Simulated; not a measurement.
**A two-dimensional sheet of GaSb of the honeycomb type: a line through an energy map**

How does the energy of a two-dimensional sheet of GaSb of the honeycomb type (2 atoms in the cell) vary with lattice constant a of the sheet (both vectors scaled alike), at buckling: height of Ga1 above Sb2 = 0.453 Å?

Program: an electronic-structure code. Level of theory: DFT PBE+D3(BJ), scalar-relativistic, plane waves, PAW. These are calculated values, not measurements.

28 further runs of the same task are left out: 28 set aside as unsound or not needed.

### 1 The starting structure

The structure is trigonal, space group P3m1 (No. 156). The conventional cell has a = 4.023 Å, b = 4.023 Å, c = 28.000 Å, α = 90.00°, β = 90.00°, γ = 120.00°. Ga (site symmetry 3m) is surrounded by 3 Sb at 2.37 Å. Sb (site symmetry 3m) has 3 Ga at 2.37 Å as nearest neighbours.

Coordinates:

```cif
data_structure
_symmetry_space_group_name_H-M 'P3m1'
_symmetry_Int_Tables_number 156
_cell_length_a 4.0230
_cell_length_b 4.0230
_cell_length_c 28.0000
_cell_angle_alpha 90.000
_cell_angle_beta 90.000
_cell_angle_gamma 120.000
_cell_volume 392.45
loop_
_atom_site_label
_atom_site_type_symbol
_atom_site_symmetry_multiplicity
_atom_site_Wyckoff_symbol
_atom_site_fract_x
_atom_site_fract_y
_atom_site_fract_z
_atom_site_occupancy
Ga1 Ga 1 b 0.33333 0.66667 0.50809 1
Sb1 Sb 1 c 0.66667 0.33333 0.49191 1
```

This is the geometry of the first run shown, built on a cell relaxed beforehand with the same method.

### 2 Plan of the line

Atoms count from 1 in the order of the input.

The lattice constant and the buckling of a sheet are varied, nothing relaxed.

- lattice constant a of the sheet (both vectors scaled alike): 8 values from 4.023 to 4.610 Å
- buckling: height of Ga1 above Sb2: 8 values from 0.000 to 1.058 Å

Nothing else is relaxed. Points are written as (first, second).

### 3 Point (4.023 Å, 0.453 Å)

Along c the cell is not periodic, so the sheet has no images above or below.

Contents of input.yaml:

```yaml
crystal:
  lattice:
    - [4.023, 0.0, 0.0]
    - [-2.0115, 3.4840201994, 0.0]
    - [0.0, 0.0, 28.0]
  atoms:
    - { symbol: Ga, position: [0.3333333333, 0.6666666667, 0.5080892857] }
    - { symbol: Sb, position: [0.6666666667, 0.3333333333, 0.4919107143] }
  periodic: [true, true, false]
basis:
  ecutwfc: 420
kpoints:
  mp_grid: { grid: [9, 9, 1] }
hamiltonian:
  xc: pbe
  dispersion: d3bj
scf:
  occupations: { method: gaussian, width: 0.01 }
output:
  forces: true
  stress: true
  eigenvalues: true
```

The run is started by

```
dft run input.yaml --threads 1 --pin off --max-ram 3072MiB --backend cpu --events-out ev --progress --plain --runs-dir out
```

The program printed:

```text
Warning: RAYON_NUM_THREADS=1 ignored (pool sized by the plan → 1); use --threads N
Engine: dft, aarch64-unknown-linux-gnu
Pseudopotentials: kind: paw
Pseudopotential: Ga, paw, valence charge 13, recommended cutoff 420 eV (normal), Ga.paw
Pseudopotential: Sb, paw, valence charge 15, recommended cutoff 420 eV (normal), Sb.paw
Functional definition: PBE
  parameter kappa = 0.804
  parameter beta = 0.06672455060314922
  exchange = pbe_x(kappa = kappa, mu = beta*pi^2/3)
  correlation = pbe_c(beta = beta)
Crystal: 2 atoms, lattice volume = 392.454 Å³
Basis set: ecut = 420 eV, 7689 PW (Γ), exchange–correlation on 54×54×384 points (8 copies of the dense FFT grid, shifted against one another)
Bands: 18, of which v1, the nominal top of the filled ones, is band 14 counted from 1 (13 counted from 0)
Symmetry: 6 space group operations
Space group: P3m1 (ITA 156), of the structure as read, at distance tolerance 7.3e-5 Å
k-points: 12 of 81 (time reversal used)
Non-local potential: Ga, projectors of the file, l = 0: 2, l = 1: 2, l = 2: 3, l = 3: 1
Non-local potential: Sb, projectors of the file, l = 0: 2, l = 1: 2, l = 2: 2, l = 3: 2
PAW form: soft (Blöchl's): semilocal exchange-correlation on the pseudo side does not see the compensation charge
PAW one-centre angular grid: Ga, 590 points (default); XC on 64 Gauss nodes
PAW one-centre angular grid: Sb, 590 points (default); XC on 64 Gauss nodes
Initial density: superposition of atomic densities (neutral atoms: chi_scale 0, normalization atom), corrected by the library's trained network
Initial wavefunctions: pseudopotential atomic-orbital guess
Functional: x = pbe(κ = 0.804, μ = 0.2195149727645171), c = pbe(β = 0.06672455060314922)
SCF iter   1: F=—  HF=-10266.648255 eV  |F-HF|=—  |Δ(HF+E_count)|=         —  Δρ=5.99e-4  dr2=2.08e-3  ethr=1.77e-3  ⟨swp⟩=12.8  Hψ=1764  notcnv=0
preconditioner: auto → none  [insulator: Δε(μ)=1.441 eV  Ē_g=14.581 eV  σ=0.010 eV  W_gap=1.00  n_scr=14 (ndim 8)  ℏωp=8.0 eV  f_vac=0.821  D(μ)=0.00/eV (n_scr^D=0)  ε∞_Penn≈1.3]
SCF iter   2: F=—  HF=-10266.650253 eV  |F-HF|=—  |Δ(HF+E_count)|=   2.00e-3  Δρ=2.82e-4  dr2=4.97e-4  ethr=7.44e-6  ⟨swp⟩=5.8  Hψ=780  notcnv=0
SCF iter   3: F=—  HF=-10266.651129 eV  |F-HF|=—  |Δ(HF+E_count)|=   8.75e-4  Δρ=1.93e-4  dr2=9.50e-4  ethr=1.78e-6  ⟨swp⟩=5.9  Hψ=595  notcnv=0  defer=1
SCF iter   4: F=—  HF=-10266.651053 eV  |F-HF|=—  |Δ(HF+E_count)|=   7.57e-5  Δρ=6.95e-5  dr2=7.16e-5  ethr=1.78e-6  ⟨swp⟩=5.1  Hψ=495  notcnv=0
SCF iter   5: F=—  HF=-10266.651094 eV  |F-HF|=—  |Δ(HF+E_count)|=   4.12e-5  Δρ=2.46e-5  dr2=3.37e-6  ethr=2.56e-7  ⟨swp⟩=3.6  Hψ=429  notcnv=0
SCF iter   6: F=—  HF=-10266.651101 eV  |F-HF|=—  |Δ(HF+E_count)|=   7.28e-6  Δρ=7.98e-6  dr2=3.30e-7  ethr=1.21e-8  ⟨swp⟩=3.7  Hψ=503  notcnv=0
iter 7 met the thresholds in force, and the SCF goes on: an eigenvalue changes by 16.14 meV, over its tolerance of 10.00 meV (output.eigenvalues, Limitations)
SCF iter   7: F=-10266.651102 eV  HF=-10266.651102 eV  |F-HF|=2.71e-7  |Δ(HF+E_count)|=   1.38e-7  Δρ=3.21e-6  dr2=5.10e-8  ethr=3.57e-10  ⟨swp⟩=13.7  Hψ=1327  notcnv=0
SCF iter   8: F=-10266.651102 eV  HF=-10266.651102 eV  |F-HF|=1.30e-8  |Δ(HF+E_count)|=   2.85e-7  Δρ=7.66e-7  dr2=3.10e-9  ethr=1.82e-10  ⟨swp⟩=7.2  Hψ=1134  notcnv=0
SCF 1 converged in 8 iterations: F = -10266.651102 eV  dr2 = 3.10e-9
SCF converged after 8 iterations
an eigenvalue changed by more than its tolerance at an iteration that met the thresholds in force, so the SCF went on 1 time: the last check found none over its tolerance
Free energy (F): -10266.651102 eV
Harris-Foulkes:  -10266.651102 eV  (|F-HF|=1.30e-8)
Internal energy: -10266.651102 eV  (E = F + TS)
E sigma→0 (E₀):  -10266.651102 eV
Fermi energy:    -4.125122 eV
--- Per-component energies (eV) ---
  E_band       = -602.669646
  E_kinetic    = 327.590564
  E_local      = -35689.349170  (includes V_loc(G=0)·N_el)
  E_nonlocal   = 786.715501
  E_hartree    = 17516.141577
  E_xc         = -209.459696
  E_vxc        = -156.648147  (∫ρ·V_xc dr)
  E_paw        = -6562.815203  (= ΣΔE_a)
  E_vpaw       = -903.264168  (= ΣTr[D̂ρ^β])
  E_aug_tail   = -0.000116  (compensation charges beyond the density's cutoff)
  E_ewald      = 13564.863790
  E_disp       = -0.338348  (pairwise vdW)
  E_smearing   = -0.000000  (= −TS)
  E_closure    = -0.000000  (closes the sum)
  Σ components = -10266.651102   (vs F -10266.651102, Δ=0.00e0)
--- Forces (eV/Å), atoms counted from 1 ---
  atom   1  Ga     0.00000000    -0.00000000     1.12901301
  atom   2  Sb    -0.00000000     0.00000000    -1.12903029
  max |Σ_I F_I| component: 1.73e-5 eV/Å
--- 2D stress c σ (N/m, compression-positive) ---
        9.267684       0.000000       0.000000
        0.000000       9.267684       0.000000
        0.000000       0.000000       0.000000
  P = ½ c Tr σ = 9.2677 N/m
--- Band table (eV; the first three rows and the last of 12) ---
  k-point 0: bands = ["-33.1248", "-33.1248", "-33.0188", "-33.0032", "-33.0032", "-19.7958", "-19.7507", "-19.7507", "-19.6509", "-19.6509", "-16.0375", "-7.5650", "-4.8603", "-4.8603", "-2.6824", "-1.6458 (-1.6458°)", "-0.2668", "-0.2223"]
  k-point 1: bands = ["-33.1255", "-33.1237", "-33.0178", "-33.0036", "-33.0032", "-19.7980", "-19.7444", "-19.7437", "-19.6529", "-19.6510", "-15.8996", "-7.4730", "-6.1560", "-5.1913", "-1.8158 (-1.8158°)", "-1.5197 (-1.5198°)", "-0.1593", "-0.1076"]
  k-point 2: bands = ["-33.1273", "-33.1208", "-33.0152", "-33.0048", "-33.0032", "-19.8044", "-19.7285", "-19.7265", "-19.6576", "-19.6509", "-15.4905", "-8.3141", "-6.8484", "-5.8357", "-2.0031", "-1.3238 (-1.3238°)", "0.2124", "0.3467"]
  k-point 11: bands = ["-33.1227", "-33.1225", "-33.0091", "-33.0056", "-33.0052", "-19.8122", "-19.6980", "-19.6907", "-19.6673", "-19.6489", "-13.5220", "-11.5873", "-8.7481", "-4.8510", "-3.3993", "0.1051", "2.2202", "2.2911"]
  ° read free of the cell's end (the report's vacuum.weakly_bound_levels)
```

It took 11 s on 1 thread of Arm Neoverse V1, shared host; peak memory 0.47 GiB.

Read from this run: gap on the mesh 1.45 eV; ionisation potential 4.66 eV (top face), 5.04 eV (bottom face); electron affinity 3.21 eV (top face), 3.59 eV (bottom face).

### 4 Point (4.106 Å, 0.453 Å)

Changes to input.yaml since step 3:

```diff
@@ -2,4 +2,4 @@
   lattice:
-    - [4.023, 0.0, 0.0]
-    - [-2.0115, 3.4840201994, 0.0]
+    - [4.106, 0.0, 0.0]
+    - [-2.053, 3.5559003079, 0.0]
     - [0.0, 0.0, 28.0]
```

The run is started by

```
dft run input.yaml --threads 1 --pin off --max-ram 3072MiB --backend cpu --events-out ev --progress --plain --runs-dir out
```

The program printed, cut to the lines that bear on the results:

```text
[...]
SCF converged after 8 iterations
an eigenvalue changed by more than its tolerance at an iteration that met the thresholds in force, so the SCF went on 1 time: the last check found none over its tolerance
Free energy (F): -10266.933118 eV
[...]
E sigma→0 (E₀):  -10266.933118 eV
Fermi energy:    -4.154372 eV
[...]
--- Forces (eV/Å), atoms counted from 1 ---
  atom   1  Ga     0.00000000    -0.00000000     0.87654574
  atom   2  Sb    -0.00000000     0.00000000    -0.87655051
[...]
--- 2D stress c σ (N/m, compression-positive) ---
        6.314700       0.000000       0.000000
        0.000000       6.314700       0.000000
        0.000000       0.000000       0.000000
  P = ½ c Tr σ = 6.3147 N/m
--- Band table (eV; the first three rows and the last of 12) ---
  k-point 0: bands = ["-33.1469", "-33.1469", "-33.0447", "-33.0349", "-33.0349", "-19.7894", "-19.7387", "-19.7387", "-19.6641", "-19.6641", "-15.8220", "-7.4474", "-5.0301", "-5.0301", "-3.2515", "-1.6262", "-0.4362", "-0.4362"]
[...]
  ° read free of the cell's end (the report's vacuum.weakly_bound_levels)
```

Wall time 11 s (1 thread of Arm Neoverse V1, shared host); peak memory 0.49 GiB.

This gives gap on the mesh 1.45 eV; ionisation potential 4.69 eV (top face), 5.07 eV (bottom face); electron affinity 3.24 eV (top face), 3.62 eV (bottom face).

### 5 The run at (4.190 Å, 0.453 Å)

Changes to input.yaml since step 4:

```diff
@@ -2,4 +2,4 @@
   lattice:
-    - [4.106, 0.0, 0.0]
-    - [-2.053, 3.5559003079, 0.0]
+    - [4.19, 0.0, 0.0]
+    - [-2.095, 3.6286464419, 0.0]
     - [0.0, 0.0, 28.0]
```

The run is started by

```
dft run input.yaml --threads 1 --pin off --max-ram 3072MiB --backend cpu --events-out ev --progress --plain --runs-dir out
```

The program printed, cut to the lines that bear on the results:

```text
[...]
SCF converged after 8 iterations
an eigenvalue changed by more than its tolerance at an iteration that met the thresholds in force, so the SCF went on 1 time: the last check found none over its tolerance
Free energy (F): -10267.123999 eV
[...]
E sigma→0 (E₀):  -10267.123999 eV
Fermi energy:    -4.339141 eV
[...]
--- Forces (eV/Å), atoms counted from 1 ---
  atom   1  Ga     0.00000000     0.00000000     0.68386073
  atom   2  Sb     0.00000000    -0.00000000    -0.68386649
[...]
--- 2D stress c σ (N/m, compression-positive) ---
        3.918556       0.000000       0.000000
        0.000000       3.918556       0.000000
        0.000000       0.000000       0.000000
  P = ½ c Tr σ = 3.9186 N/m
--- Band table (eV; the first three rows and the last of 12) ---
  k-point 0: bands = ["-33.1715", "-33.1715", "-33.0706", "-33.0663", "-33.0663", "-19.7913", "-19.7354", "-19.7354", "-19.6810", "-19.6810", "-15.6111", "-7.3427", "-5.1739", "-5.1739", "-3.7729", "-1.6080", "-0.6306", "-0.6306"]
[...]
  ° read free of the cell's end (the report's vacuum.weakly_bound_levels)
```

Run time: 13 s. Hardware: 1 thread of Arm Neoverse V1, shared host; peak memory 0.5 GiB.

This gives gap on the mesh 1.13 eV; ionisation potential 4.72 eV (top face), 5.09 eV (bottom face); electron affinity 3.59 eV (top face), 3.96 eV (bottom face).

[end of part 1 of 2]
